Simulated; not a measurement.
Consider the interaction energy of a dimer with the counterpoise correction of CH3BO, SMILES B1CO1 (Python API).

Script `dimer.py`:
```python
"""Interaction energy of two CH3BO molecules, with the counterpoise correction."""

import dft as az

FIRST = [
    ("B", (-0.6535, -0.3693, -0.5656)),
    ("C", (0.5117, 0.2123, 0.2563)),
    ("O", (-0.5602, 1.0568, -0.0313)),
    ("H", (-1.2686, -1.3037, -0.6457)),
    ("H", (1.4278, 0.4668, -0.3391)),
    ("H", (0.5429, -0.0627, 1.3253)),
]
SECOND = [
    ("B", (-2.0843, 2.381, -2.8154)),
    ("C", (-2.6036, 2.946, -1.4802)),
    ("O", (-2.7652, 1.5799, -1.7097)),
    ("H", (-1.2035, 2.4706, -3.5038)),
    ("H", (-3.5715, 3.5085, -1.5508)),
    ("H", (-1.8441, 3.1452, -0.7037)),
]

def energy(atoms, ghosts=()):
    molecule = az.Crystal.molecule()
    for symbol, xyz in atoms:
        molecule = molecule.atom(symbol, xyz)
    calc = (
        molecule.calculation()
        .basis(gaussian="cc-pVDZ")
        .functional("pbe")
    )
    deck = calc.input()
    if ghosts:
        deck = deck.set(az.key.basis.gaussian.ghost_atoms, [{"symbol": s, "position_ang": list(xyz)} for s, xyz in ghosts])
    return az.Session.from_dict(deck).plan().execute().report["free_energy_ev"]


def main() -> None:
    # ghost atoms carry the functions of the partner
    both = energy(FIRST + SECOND)
    alone = energy(FIRST) + energy(SECOND)
    ghosted = energy(FIRST, SECOND) + energy(SECOND, FIRST)
    print(f"dimer {both:.6f} eV")
    print(f"interaction, uncorrected   {23.060548 * (both - alone):8.3f} kcal/mol")
    print(f"interaction, counterpoise  {23.060548 * (both - ghosted):8.3f} kcal/mol")
    print(f"basis-set superposition    {23.060548 * (alone - ghosted):8.3f} kcal/mol")


if __name__ == "__main__":
    main()
```

How large is the interaction at this pose, and how much of it is basis-set superposition?

Uncorrected it is -2.192 kcal/mol, with the counterpoise correction 0.381 kcal/mol; the difference, 2.57 kcal/mol, is the superposition error. The sign changes with the correction, so this basis doesn't settle it.

The output:

Running `python dimer.py` prints:
```text
dimer -7605.607694 eV
interaction, uncorrected     -2.192 kcal/mol
interaction, counterpoise     0.381 kcal/mol
basis-set superposition       2.573 kcal/mol
```

What to keep in mind:
- Total energies depend on the basis set; only differences at equal settings carry meaning.
- The dimer is a generated trial pose of unrelaxed monomers, not a minimum, so the figure is no binding energy, and the basis set is small.
- This level lacks the dispersion part of the attraction (electrostatics and induction are there), which can decide the sign where the interaction is weak.
- Timing: 11 s on 1 thread of Arm Neoverse V1, on a shared host, peak memory 0.2 GiB.

(Lines on the test bed's own set-up are left out of the output.)
